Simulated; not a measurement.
# GeBP2: which structure is lowest, part 4 of 4

Which of 2 starting structures gives the lowest energy for GeBP2? Each is relaxed alike.

DFT PBE, scalar-relativistic, plane waves, PAW.

### 8 Full relaxation (candidate B)

Contents of input.yaml:

```yaml
crystal:
  lattice:
    - [3.0505973723, 0.0, 0.0]
    - [-1.5252986862, 2.6418948211, 0.0]
    - [0.0, 0.0, 13.6530232048]
  atoms:
    - { symbol: Ge, position: [0.3333333333, 0.6666666667, 0.75] }
    - { symbol: Ge, position: [0.6666666667, 0.3333333333, 0.25] }
    - { symbol: B, position: [0.0, 0.0, 0.5] }
    - { symbol: B, position: [0.0, 0.0, 0.0] }
    - { symbol: P, position: [0.3333333333, 0.6666666667, 0.414] }
    - { symbol: P, position: [0.6666666667, 0.3333333333, 0.914] }
    - { symbol: P, position: [0.6666666667, 0.3333333333, 0.586] }
    - { symbol: P, position: [0.3333333333, 0.6666666667, 0.086] }
basis:
  ecutwfc: 420
kpoints:
  mp_grid: { grid: [12, 12, 4] }
hamiltonian:
  xc: pbe
scf:
  occupations: { method: gaussian, width: 0.1 }
output:
  forces: true
  stress: true
  eigenvalues: true
relax:
  adjacent_minimum: "off"
  f_tol: 0.01
  max_steps: 80
  cell: { stress_tol: 0.05 }
```

The run is started by

```console
> dft run input.yaml --threads 1 --pin off --max-ram 2560MiB --backend cpu --events-out ev --progress --plain --runs-dir out
```

The program printed:

```text
Warning: RAYON_NUM_THREADS=1 ignored (pool sized by the plan → 1); use --threads N
Engine: dft, aarch64-unknown-linux-gnu
Pseudopotentials: kind: paw
Pseudopotential: Ge, paw, valence charge 14, recommended cutoff 420 eV (normal), Ge.paw
Pseudopotential: B, paw, valence charge 3, recommended cutoff 420 eV (normal), B.paw
Pseudopotential: P, paw, valence charge 5, recommended cutoff 420 eV (normal), P.paw
Functional definition: PBE
  parameter kappa = 0.804
  parameter beta = 0.06672455060314922
  exchange = pbe_x(kappa = kappa, mu = beta*pi^2/3)
  correlation = pbe_c(beta = beta)
Crystal: 8 atoms, lattice volume = 110.035 Å³
Basis set: ecut = 420 eV, 2145 PW (Γ), exchange–correlation on 48×48×192 points (8 copies of the dense FFT grid, shifted against one another)
Bands: 35, of which v1, the nominal top of the filled ones, is band 27 counted from 1 (26 counted from 0)
Symmetry: 24 space group operations
Space group: P63/mmc (ITA 194), of the structure as read, at distance tolerance 4.8e-5 Å
k-points: 57 of 576
Non-local potential: Ge, projectors of the file, l = 0: 2, l = 1: 2, l = 2: 3, l = 3: 1
Non-local potential: B, projectors of the file, l = 0: 2, l = 1: 2, l = 2: 1
Non-local potential: P, projectors of the file, l = 0: 2, l = 1: 2, l = 2: 2
PAW form: soft (Blöchl's): semilocal exchange-correlation on the pseudo side does not see the compensation charge
PAW one-centre angular grid: Ge, 590 points (default); XC on 64 Gauss nodes
PAW one-centre angular grid: B, 110 points (default); XC on 64 Gauss nodes
PAW one-centre angular grid: P, 110 points (default); XC on 64 Gauss nodes
Initial density: superposition of atomic densities (neutral atoms: chi_scale 0, normalization atom), corrected by the library's trained network
Initial wavefunctions: pseudopotential atomic-orbital guess
Functional: x = pbe(κ = 0.804, μ = 0.2195149727645171), c = pbe(β = 0.06672455060314922)
SCF iter   1: F=—  HF=-11920.838689 eV  |F-HF|=—  |Δ(HF+E_count)|=         —  Δρ=4.42e-3  dr2=7.69e-2  ethr=1.77e-3  ⟨swp⟩=7.4  Hψ=9546  notcnv=0  defer=4
preconditioner: auto → Kerker (q_TF=auto, 2.423 Å⁻¹)  [metal: Δε(μ)=0.026 eV  Ē_g=15.642 eV  σ=0.100 eV  W_gap=0.14  n_scr=28 (ndim 8)  ℏωp=26.0 eV  f_vac=0.000  D(μ)=2.87/eV (n_scr^D=8)]
SCF iter   2: F=—  HF=-11920.828301 eV  |F-HF|=—  |Δ(HF+E_count)|=   1.04e-2  Δρ=2.25e-3  dr2=2.54e-2  ethr=1.42e-4  ⟨swp⟩=1.0  Hψ=2451  notcnv=0  defer=5
SCF iter   3: F=—  HF=-11920.824750 eV  |F-HF|=—  |Δ(HF+E_count)|=   3.55e-3  Δρ=4.00e-4  dr2=1.57e-4  ethr=4.70e-5  ⟨swp⟩=2.0  Hψ=2304  notcnv=0  defer=5
SCF iter   4: F=—  HF=-11920.824674 eV  |F-HF|=—  |Δ(HF+E_count)|=   7.58e-5  Δρ=2.38e-4  dr2=9.56e-5  ethr=2.91e-7  ⟨swp⟩=2.0  Hψ=3332  notcnv=0  defer=5
SCF iter   5: F=—  HF=-11920.824632 eV  |F-HF|=—  |Δ(HF+E_count)|=   4.18e-5  Δρ=8.92e-5  dr2=1.41e-5  ethr=1.77e-7  ⟨swp⟩=2.0  Hψ=3162  notcnv=0  defer=5
SCF iter   6: F=—  HF=-11920.824646 eV  |F-HF|=—  |Δ(HF+E_count)|=   1.42e-5  Δρ=2.71e-5  dr2=9.77e-7  ethr=2.60e-8  ⟨swp⟩=2.0  Hψ=3358  notcnv=0  defer=5
SCF iter   7: F=-11920.824646 eV  HF=-11920.824646 eV  |F-HF|=4.29e-10  |Δ(HF+E_count)|=   3.11e-7  Δρ=3.36e-6  dr2=1.48e-8  ethr=1.85e-10  ⟨swp⟩=8.2  Hψ=9514  notcnv=0
SCF 1 converged in 7 iterations: F = -11920.824646 eV  dr2 = 1.48e-8
relax step   1: F+E_penalty+E_count = -11920.82464594 eV  Δ(F+E_penalty+E_count) = +0.000e0 eV  max|allowed force component| = 1.005e-1 eV/Å  Δτ_max = 0.0000 Å  P = +1.586 GPa  Ω = 110.035 Å³  (7 SCF iters, dr2 threshold 1.00e-7 eV, accepted)
Crystal: 8 atoms, lattice volume = 112.273 Å³
Basis set: ecut = 420 eV, 2193 PW (Γ), exchange–correlation on 48×48×192 points (8 copies of the dense FFT grid, shifted against one another)
Initial density: handed on by an earlier stage of this run
Initial wavefunctions: those handed on with the density
iter 1 solved again at ethr=5.71e-5 eV; its pass at ethr=3.10e-3 eV (dr2=3.08e-2 eV) is discarded
SCF iter   1: F=—  HF=-11920.855696 eV  |F-HF|=—  |Δ(HF+E_count)|=         —  Δρ=2.54e-3  dr2=3.12e-2  ethr=5.71e-5  ⟨swp⟩=1.4  Hψ=10740  notcnv=0
preconditioner: auto → Kerker (q_TF=auto, 2.415 Å⁻¹)  [metal: Δε(μ)=0.015 eV  Ē_g=15.611 eV  σ=0.100 eV  W_gap=0.08  n_scr=28 (ndim 8)  ℏωp=25.8 eV  f_vac=0.000  D(μ)=2.46/eV (n_scr^D=8)]
SCF iter   2: F=—  HF=-11920.852019 eV  |F-HF|=—  |Δ(HF+E_count)|=   3.68e-3  Δρ=1.42e-3  dr2=1.04e-2  ethr=5.71e-5  ⟨swp⟩=1.0  Hψ=1996  notcnv=0
SCF iter   3: F=—  HF=-11920.850202 eV  |F-HF|=—  |Δ(HF+E_count)|=   1.82e-3  Δρ=3.53e-4  dr2=2.83e-4  ethr=1.93e-5  ⟨swp⟩=2.0  Hψ=2349  notcnv=0
SCF iter   4: F=—  HF=-11920.850182 eV  |F-HF|=—  |Δ(HF+E_count)|=   2.06e-5  Δρ=1.62e-4  dr2=2.55e-5  ethr=5.23e-7  ⟨swp⟩=2.0  Hψ=3520  notcnv=0
SCF iter   5: F=—  HF=-11920.850165 eV  |F-HF|=—  |Δ(HF+E_count)|=   1.72e-5  Δρ=6.11e-5  dr2=3.67e-6  ethr=4.72e-8  ⟨swp⟩=2.0  Hψ=3432  notcnv=0
SCF iter   6: F=-11920.850165 eV  HF=-11920.850165 eV  |F-HF|=6.06e-8  |Δ(HF+E_count)|=   8.05e-7  Δρ=1.25e-5  dr2=1.66e-7  ethr=1.48e-9  ⟨swp⟩=6.5  Hψ=8534  notcnv=0
the search or the solves at the SCF's close seem to have found levels that the self-consistency loop had missed (the run counts 1). By its estimate they hold under 1e-12 electrons; where the run keeps them, the occupations were computed again with them
SCF 2 converged in 6 iterations: F = -11920.850165 eV  dr2 = 1.66e-7
relax step   2: F+E_penalty+E_count = -11920.85016545 eV  Δ(F+E_penalty+E_count) = -2.552e-2 eV  max|allowed force component| = 5.269e-1 eV/Å  Δτ_max = 0.0178 Å  P = +0.040 GPa  Ω = 112.273 Å³  energy of the carried Pulay correction = -9.300e-4 eV  (6 SCF iters, dr2 threshold 8.00e-7 eV, accepted)
Crystal: 8 atoms, lattice volume = 111.549 Å³
Basis set: ecut = 420 eV, 2181 PW (Γ), exchange–correlation on 48×48×192 points (8 copies of the dense FFT grid, shifted against one another)
iter 1 solved again at ethr=8.07e-6 eV; its pass at ethr=3.10e-3 eV (dr2=4.36e-3 eV) is discarded
SCF iter   1: F=—  HF=-11920.883937 eV  |F-HF|=—  |Δ(HF+E_count)|=         —  Δρ=1.35e-3  dr2=4.05e-3  ethr=8.07e-6  ⟨swp⟩=2.1  Hψ=9464  notcnv=0
preconditioner: auto → Kerker (q_TF=auto, 2.418 Å⁻¹)  [metal: Δε(μ)=0.039 eV  Ē_g=15.610 eV  σ=0.100 eV  W_gap=0.21  n_scr=28 (ndim 8)  ℏωp=25.8 eV  f_vac=0.000  D(μ)=2.66/eV (n_scr^D=8)]
SCF iter   2: F=—  HF=-11920.883454 eV  |F-HF|=—  |Δ(HF+E_count)|=   4.83e-4  Δρ=7.35e-4  dr2=1.38e-3  ethr=7.49e-6  ⟨swp⟩=1.0  Hψ=1995  notcnv=0
SCF iter   3: F=—  HF=-11920.883229 eV  |F-HF|=—  |Δ(HF+E_count)|=   2.25e-4  Δρ=1.72e-4  dr2=6.29e-5  ethr=2.55e-6  ⟨swp⟩=1.8  Hψ=2093  notcnv=0
SCF iter   4: F=—  HF=-11920.883217 eV  |F-HF|=—  |Δ(HF+E_count)|=   1.21e-5  Δρ=8.05e-5  dr2=1.29e-5  ethr=1.17e-7  ⟨swp⟩=2.0  Hψ=3496  notcnv=0
SCF iter   5: F=—  HF=-11920.883213 eV  |F-HF|=—  |Δ(HF+E_count)|=   3.88e-6  Δρ=4.22e-5  dr2=1.78e-6  ethr=2.40e-8  ⟨swp⟩=2.0  Hψ=3397  notcnv=0
SCF iter   6: F=-11920.883213 eV  HF=-11920.883213 eV  |F-HF|=2.80e-8  |Δ(HF+E_count)|=   8.41e-8  Δρ=7.78e-6  dr2=7.64e-8  ethr=1.48e-9  ⟨swp⟩=6.2  Hψ=8399  notcnv=0
SCF 3 converged in 6 iterations: F = -11920.883213 eV  dr2 = 7.64e-8
relax step   3: F+E_penalty+E_count = -11920.88321302 eV  Δ(F+E_penalty+E_count) = -3.305e-2 eV  max|allowed force component| = 2.185e-1 eV/Å  Δτ_max = 0.0224 Å  P = -0.137 GPa  Ω = 111.549 Å³  energy of the carried Pulay correction = -6.310e-4 eV  (6 SCF iters, dr2 threshold 8.00e-7 eV, accepted)
[... from here on, the SCF cycles and remarks between the steps are left out ...]
relax step   4: F+E_penalty+E_count = -11920.93133078 eV  Δ(F+E_penalty+E_count) = -4.812e-2 eV  max|allowed force component| = 1.314e-2 eV/Å  Δτ_max = 0.0412 Å  P = +0.125 GPa  Ω = 109.776 Å³  energy of the carried Pulay correction = +1.086e-4 eV  (6 SCF iters, dr2 threshold 8.00e-7 eV, accepted)
relax step   5: F+E_penalty+E_count = -11920.98530192 eV  Δ(F+E_penalty+E_count) = -5.397e-2 eV  max|allowed force component| = 7.755e-2 eV/Å  Δτ_max = 0.0559 Å  P = +0.713 GPa  Ω = 107.575 Å³  energy of the carried Pulay correction = +1.044e-3 eV  (6 SCF iters, dr2 threshold 8.00e-7 eV, accepted)
relax step   6: F+E_penalty+E_count = -11920.97268826 eV  Δ(F+E_penalty+E_count) = +1.261e-2 eV  max|allowed force component| = 3.462e-2 eV/Å  Δτ_max = 0.0280 Å  P = +0.290 GPa  Ω = 107.445 Å³  energy of the carried Pulay correction = +1.100e-3 eV  (6 SCF iters, dr2 threshold 8.00e-7 eV, rejected (line search))
relax step   7: F+E_penalty+E_count = -11920.98864961 eV  Δ(F+E_penalty+E_count) = -3.348e-3 eV  max|allowed force component| = 3.504e-2 eV/Å  Δτ_max = 0.0077 Å  P = +0.060 GPa  Ω = 107.985 Å³  energy of the carried Pulay correction = +8.681e-4 eV  (9 SCF iters, accepted)
relax step   8: F+E_penalty+E_count = -11920.98866293 eV  Δ(F+E_penalty+E_count) = -1.332e-5 eV  max|allowed force component| = 3.787e-2 eV/Å  Δτ_max = 0.0075 Å  P = +0.062 GPa  Ω = 107.835 Å³  energy of the carried Pulay correction = +9.324e-4 eV  (5 SCF iters, dr2 threshold 7.67e-8 eV, rejected (line search))
relax step   9: F+E_penalty+E_count = -11920.98887248 eV  Δ(F+E_penalty+E_count) = -2.229e-4 eV  max|allowed force component| = 4.102e-4 eV/Å  Δτ_max = 0.0036 Å  P = +0.002 GPa  Ω = 107.965 Å³  energy of the carried Pulay correction = +8.770e-4 eV  (7 SCF iters, accepted)
relax step  10: F+E_penalty+E_count = -11920.99178219 eV  Δ(F+E_penalty+E_count) = -2.910e-3 eV  max|allowed force component| = 1.768e-4 eV/Å  Δτ_max = 0.0000 Å  P = +0.044 GPa  Ω = 107.965 Å³  stress off target by 8.11e-2 GPa  SCF on the basis re-selected at this cell (its energy is not comparable with the rows above)  (8 SCF iters)
relax step  11: F+E_penalty+E_count = -11920.99179607 eV  Δ(F+E_penalty+E_count) = -1.388e-5 eV  max|allowed force component| = 2.075e-4 eV/Å  Δτ_max = 0.0005 Å  P = +0.005 GPa  Ω = 107.991 Å³  energy of the carried Pulay correction = -1.186e-5 eV  (4 SCF iters, dr2 threshold 1.64e-8 eV, accepted)
iter 1 solved again at ethr=4.32e-7 eV; its pass at ethr=3.10e-3 eV (dr2=2.33e-4 eV) is discarded
SCF iter   1: F=—  HF=-11920.991802 eV  |F-HF|=—  |Δ(HF+E_count)|=         —  Δρ=2.06e-6  dr2=3.18e-9  ethr=4.32e-7  ⟨swp⟩=2.9  Hψ=14024  notcnv=0
eigensolver tolerance schedule: the retry pair's looser diagonalisation over-reported the residual by 73373.87 of it (diagonalisation noise at an unbounded share of the residual, at the tolerance the schedule requests for it); recorded, not acted on — ethr = c·dr2/N_el stays at c = 1.0e-1
SCF iter   2: F=—  HF=-11920.991805 eV  |F-HF|=—  |Δ(HF+E_count)|=   2.87e-6  Δρ=1.57e-6  dr2=2.25e-9  ethr=5.89e-12  ⟨swp⟩=3.6  Hψ=5120  notcnv=0
SCF iter   3: F=—  HF=-11920.991805 eV  |F-HF|=—  |Δ(HF+E_count)|=  6.84e-10  Δρ=9.23e-7  dr2=1.02e-9  ethr=4.17e-12  ⟨swp⟩=2.0  Hψ=2565  notcnv=0
SCF iter   4: F=—  HF=-11920.991805 eV  |F-HF|=—  |Δ(HF+E_count)|=  2.98e-10  Δρ=5.82e-7  dr2=2.05e-10  ethr=1.89e-12  ⟨swp⟩=2.0  Hψ=3507  notcnv=0
SCF iter   5: F=—  HF=-11920.991805 eV  |F-HF|=—  |Δ(HF+E_count)|=  1.75e-10  Δρ=3.05e-7  dr2=4.50e-11  ethr=1.00e-12  ⟨swp⟩=4.2  Hψ=7571  notcnv=0
SCF iter   6: F=-11920.991805 eV  HF=-11920.991805 eV  |F-HF|=1.82e-11  |Δ(HF+E_count)|=  3.64e-11  Δρ=1.38e-7  dr2=9.56e-12  ethr=1.00e-12  ⟨swp⟩=3.0  Hψ=5269  notcnv=0
SCF 12 converged in 6 iterations: F = -11920.991805 eV  dr2 = 9.56e-12
relax step  12: F+E_penalty+E_count = -11920.99180453 eV  Δ(F+E_penalty+E_count) = -8.452e-6 eV  max|allowed force component| = 2.197e-4 eV/Å  Δτ_max = 0.0000 Å  P = +0.005 GPa  Ω = 107.991 Å³  stress off target by 6.88e-3 GPa  SCF on the basis re-selected at this cell (its energy is not comparable with the rows above)  (6 SCF iters)
basis re-selected at this cell: Δ(F+E_penalty+E_count) = -8.452e-6 eV, ΔP = +0.000 GPa vs the last step (what re-selecting the basis moved, of the pressure what is left beyond the Pulay correction that the steps carried, after the strain that the cell walked since its last selection, with what the two solves' SCF thresholds leave and, on support functions, any second-order correction that the steps lacked; it is no measure of the basis error at this ecutwfc). This SCF's stress stands 6.88e-3 GPa from its target on what of the cell is left free (relax.cell.stress_tol is 5.00e-2 GPa) and its largest allowed force component is 2.20e-4 eV/Å (relax.f_tol is 1.00e-2 eV/Å): within both
SCF converged after 6 iterations
Free energy (F): -11920.991805 eV
Harris-Foulkes:  -11920.991805 eV  (|F-HF|=1.82e-11)
Internal energy: -11920.980381 eV  (E = F + TS)
E sigma→0 (E₀):  -11920.986093 eV
Entropy (-TS):   -0.011423 eV (-1.428 meV/atom)
Fermi energy:    11.195587 eV
--- Per-component energies (eV) ---
  E_band       = -103.011431
  E_kinetic    = 597.661409
  E_local      = -5114.512104  (includes V_loc(G=0)·N_el)
  E_nonlocal   = 989.288379
  E_hartree    = 2262.725846
  E_xc         = -462.214783
  E_vxc        = -450.145354  (∫ρ·V_xc dr)
  E_paw        = -6468.213676  (= ΣΔE_a)
  E_vpaw       = -650.756214  (= ΣTr[D̂ρ^β])
  E_aug_tail   = 0.000609  (compensation charges beyond the density's cutoff)
  E_ewald      = -3725.716062
  E_smearing   = -0.011423  (= −TS)
  E_closure    = -0.000000  (closes the sum)
  Σ components = -11920.991805   (vs F -11920.991805, Δ=0.00e0)
--- Forces (eV/Å), atoms counted from 1 ---
  atom   1  Ge     0.00000000    -0.00000000     0.00000000
  atom   2  Ge    -0.00000000     0.00000000     0.00000000
  atom   3  B     -0.00000000    -0.00000000     0.00000000
  atom   4  B      0.00000000    -0.00000000     0.00000000
  atom   5  P     -0.00000000     0.00000000    -0.00021966
  atom   6  P      0.00000000    -0.00000000    -0.00021966
  atom   7  P      0.00000000    -0.00000000     0.00021966
  atom   8  P     -0.00000000     0.00000000     0.00021966
  max |Σ_I F_I| component: 3.70e-17 eV/Å
--- Stress (GPa, compression-positive) ---
        0.004543      -0.000000       0.000000
       -0.000000       0.004543       0.000000
        0.000000       0.000000       0.006876
  P = ⅓ Tr σ = 0.0053 GPa (0.053 kbar)
--- Band table (eV; the first three rows and the last of 57) ---
  k-point 0: bands = ["-13.5319", "-13.5319", "-13.5319", "-13.5319", "-13.5117", "-13.5114", "-13.4896", "-13.4896", "-13.4896", "-13.4896", "-4.5427", "-4.1315", "-2.7279", "-0.9725", "0.0607", "3.6856", "4.4526", "9.1954", "10.5042", "10.5042", "10.5488", "10.5488", "10.7334", "11.7899", "11.7899", "12.0881", "12.0881", "14.2232", "14.2232", "14.3519", "15.5805", "15.5805", "15.8438", "16.0497", "16.2995"]
  k-point 1: bands = ["-13.5319", "-13.5319", "-13.5319", "-13.5319", "-13.5116", "-13.5115", "-13.4896", "-13.4896", "-13.4896", "-13.4896", "-4.4989", "-4.2175", "-2.5328", "-1.4257", "0.6352", "2.7551", "5.4712", "8.2582", "10.5103", "10.5103", "10.5417", "10.5417", "11.6473", "11.8276", "11.8276", "12.0365", "12.0365", "13.9608", "14.3635", "14.3635", "15.2330", "15.2330", "15.8186", "15.8693", "16.4255"]
  k-point 2: bands = ["-13.5319", "-13.5319", "-13.5319", "-13.5319", "-13.5116", "-13.5116", "-13.4896", "-13.4896", "-13.4896", "-13.4896", "-4.3769", "-4.3769", "-2.0514", "-2.0514", "1.6308", "1.6308", "6.8547", "6.8547", "10.5254", "10.5254", "10.5254", "10.5254", "11.9254", "11.9254", "11.9254", "11.9254", "12.9381", "12.9381", "14.7350", "14.7350", "14.7350", "14.7350", "15.7906", "15.7906", "16.4770"]
  k-point 56: bands = ["-13.5149", "-13.5149", "-13.5114", "-13.5114", "-13.5096", "-13.5096", "-13.5059", "-13.5059", "-13.4800", "-13.4800", "0.4274", "0.4274", "0.7228", "0.7228", "2.4519", "2.4519", "3.2660", "3.2660", "4.6733", "4.6733", "5.7041", "5.7041", "7.0834", "7.0834", "7.8079", "7.8079", "9.4009", "9.4009", "12.1490", "12.1490", "13.2291", "13.2291", "14.9554", "14.9554", "17.5048"]
--- Relaxed structure (10 steps of the walk, 8 accepted, 2 SCFs on fresh bases) ---
  F+E_penalty+E_count = -11920.99180453 eV   max|allowed force component| = 2.197e-4 eV/Å   (the final SCF, on the basis selected at the relaxed cell)
  cell:  # Å, volume = 107.9913 Å³
    - [3.1929429313973796, 3.021444934559877e-11, 0.0]
    - [-1.5964714657248564, 2.765169691408978, 0.0]
    - [0.0, 0.0, 12.231394590281148]
  atoms:
    - { symbol: Ge, position: [0.3333333333333333, 0.6666666666666666, 0.75] }
    - { symbol: Ge, position: [0.6666666666666665, 0.3333333333333333, 0.24999999999999997] }
    - { symbol: B, position: [-5.721214148411362e-34, -7.654454442794492e-34, 0.49999999999999994] }
    - { symbol: B, position: [-3.1784524809371345e-34, -4.252474544900662e-34, 3.176445703554747e-20] }
    - { symbol: P, position: [0.3333333333333333, 0.6666666666666666, 0.4056821363039858] }
    - { symbol: P, position: [0.6666666666666665, 0.3333333333333333, 0.9056821363039861] }
    - { symbol: P, position: [0.6666666666666665, 0.3333333333333333, 0.5943178636960139] }
    - { symbol: P, position: [0.3333333333333333, 0.6666666666666666, 0.09431786369601407] }
```

Wall time 3 min (1 thread of Arm Neoverse V1, shared host); peak memory 0.48 GiB.

Relaxation path:

```csv
step,energy from step 1 (eV/cell),largest force component (eV/Å),pressure (GPa),volume (Å³)
1,0.0000,0.1005,1.59,110.03
2,-0.0255,0.5269,0.04,112.27
3,-0.0586,0.2185,-0.14,111.55
4,-0.1067,0.0131,0.12,109.78
5,-0.1607,0.0775,0.71,107.57
6,-0.1480,0.0346,0.29,107.44
7,-0.1640,0.0350,0.06,107.99
8,-0.1640,0.0379,0.06,107.84
9,-0.1642,0.0004,0.00,107.96
10,-0.1671,0.0002,0.04,107.96
11,-0.1672,0.0002,0.01,107.99
12,-0.1672,0.0002,0.01,107.99
```

Step 1 is the start. Steps 10, 12 each repeat the geometry before them on a plane-wave basis chosen anew, so the energy can jump there without any move. Steps 6, 8 were tried and not accepted.

|  | before | after | change |
| --- | --- | --- | --- |
| a (Å) | 3.051 | 3.193 | +4.7 % |
| b (Å) | 3.051 | 3.193 | +4.7 % |
| c (Å) | 13.653 | 12.231 | -10.4 % |
| volume (Å³/atom) | 13.75 | 13.50 | -1.9 % |
| shortest distance (Å) | 2.117 | 2.175 | +2.7 % |
| space group (0.01 Å) | P6_3/mmc | P6_3/mmc | same |

Forces and stress were held to the start's 24 operations: a distortion of lower symmetry was not tested.

### 9 Variant: ecutrho_ratio 6

Contents of input.yaml:

```yaml
crystal:
  lattice:
    - [3.1929429314, 0.0, 0.0]
    - [-1.5964714657, 2.7651696914, 0.0]
    - [0.0, 0.0, 12.2313945903]
  atoms:
    - { symbol: Ge, position: [0.3333333333, 0.6666666667, 0.75] }
    - { symbol: Ge, position: [0.6666666667, 0.3333333333, 0.25] }
    - { symbol: B, position: [0.0, 0.0, 0.5] }
    - { symbol: B, position: [0.0, 0.0, 0.0] }
    - { symbol: P, position: [0.3333333333, 0.6666666667, 0.4056821363] }
    - { symbol: P, position: [0.6666666667, 0.3333333333, 0.9056821363] }
    - { symbol: P, position: [0.6666666667, 0.3333333333, 0.5943178637] }
    - { symbol: P, position: [0.3333333333, 0.6666666667, 0.0943178637] }
basis:
  ecutwfc: 420
  ecutrho_ratio: 6
kpoints:
  mp_grid: { grid: [12, 12, 4] }
hamiltonian:
  xc: pbe
scf:
  occupations: { method: gaussian, width: 0.1 }
output:
  forces: true
  eigenvalues: true
  stress: true
```

The run is started by

```console
> dft run input.yaml --threads 1 --pin off --max-ram 2560MiB --backend cpu --events-out ev --progress --plain --runs-dir out
```

The program printed (excerpt; [...] marks lines left out):

```text
Warning: RAYON_NUM_THREADS=1 ignored (pool sized by the plan → 1); use --threads N
[...]
[... 5 set-up lines as earlier in the session ...]
[...]
Crystal: 8 atoms, lattice volume = 107.991 Å³
[...]
  atom   5  P      0.00000000    -0.00000000    -0.00020403
  atom   6  P      0.00000000     0.00000000    -0.00020403
  atom   7  P     -0.00000000     0.00000000     0.00020403
  atom   8  P      0.00000000    -0.00000000     0.00020403
[...]
--- Stress (GPa, compression-positive) ---
        0.004355       0.000000       0.000000
        0.000000       0.004355       0.000000
        0.000000       0.000000       0.006810
  P = ⅓ Tr σ = 0.0052 GPa (0.052 kbar)
--- Band table (eV; the first three rows and the last of 57) ---
[...]
```

Wall time 15 s (1 thread of Arm Neoverse V1, shared host); peak memory 0.49 GiB.

```csv
run,ending,energy change,pressure (GPa),gap (eV),force (eV/Å),cycles,time
step 8,converged,0,0.0,0.00,0.00,-,3 min
variant,converged,0.0 meV/atom,0.0,0.00,0.00,8,15 s
```

Changing the numerical grids leaves the energy as it was (0.0 meV/atom).

### 10 Results

What follows sums up all 4 parts.

Formation energies count from the elements, computed with the same settings in runs not shown here.

```
candidate                                     start  space group at the end  atoms  volume (Å³/atom)  energy above the lowest (meV/atom)  gap on the mesh (eV)  formation energy (eV/atom)
        B  MAX phase (211) type (P6_3/mmc, No. 194)                P6_3/mmc      8             13.50                                 0.0                  0.00                      +0.438
        A          Na2MgPb type (P6_3/mmc, No. 194)                P6_3/mmc      8             17.13                                57.9                  0.00                      +0.495
```

What this shows: B (P6_3/mmc) is lowest, 58 meV/atom under A. Other structures, not tried here, may lie lower. The lowest formation energy here, +0.44 eV/atom, is positive, so the elements lie lower than the structures tried; another structure of the compound can lie lower.
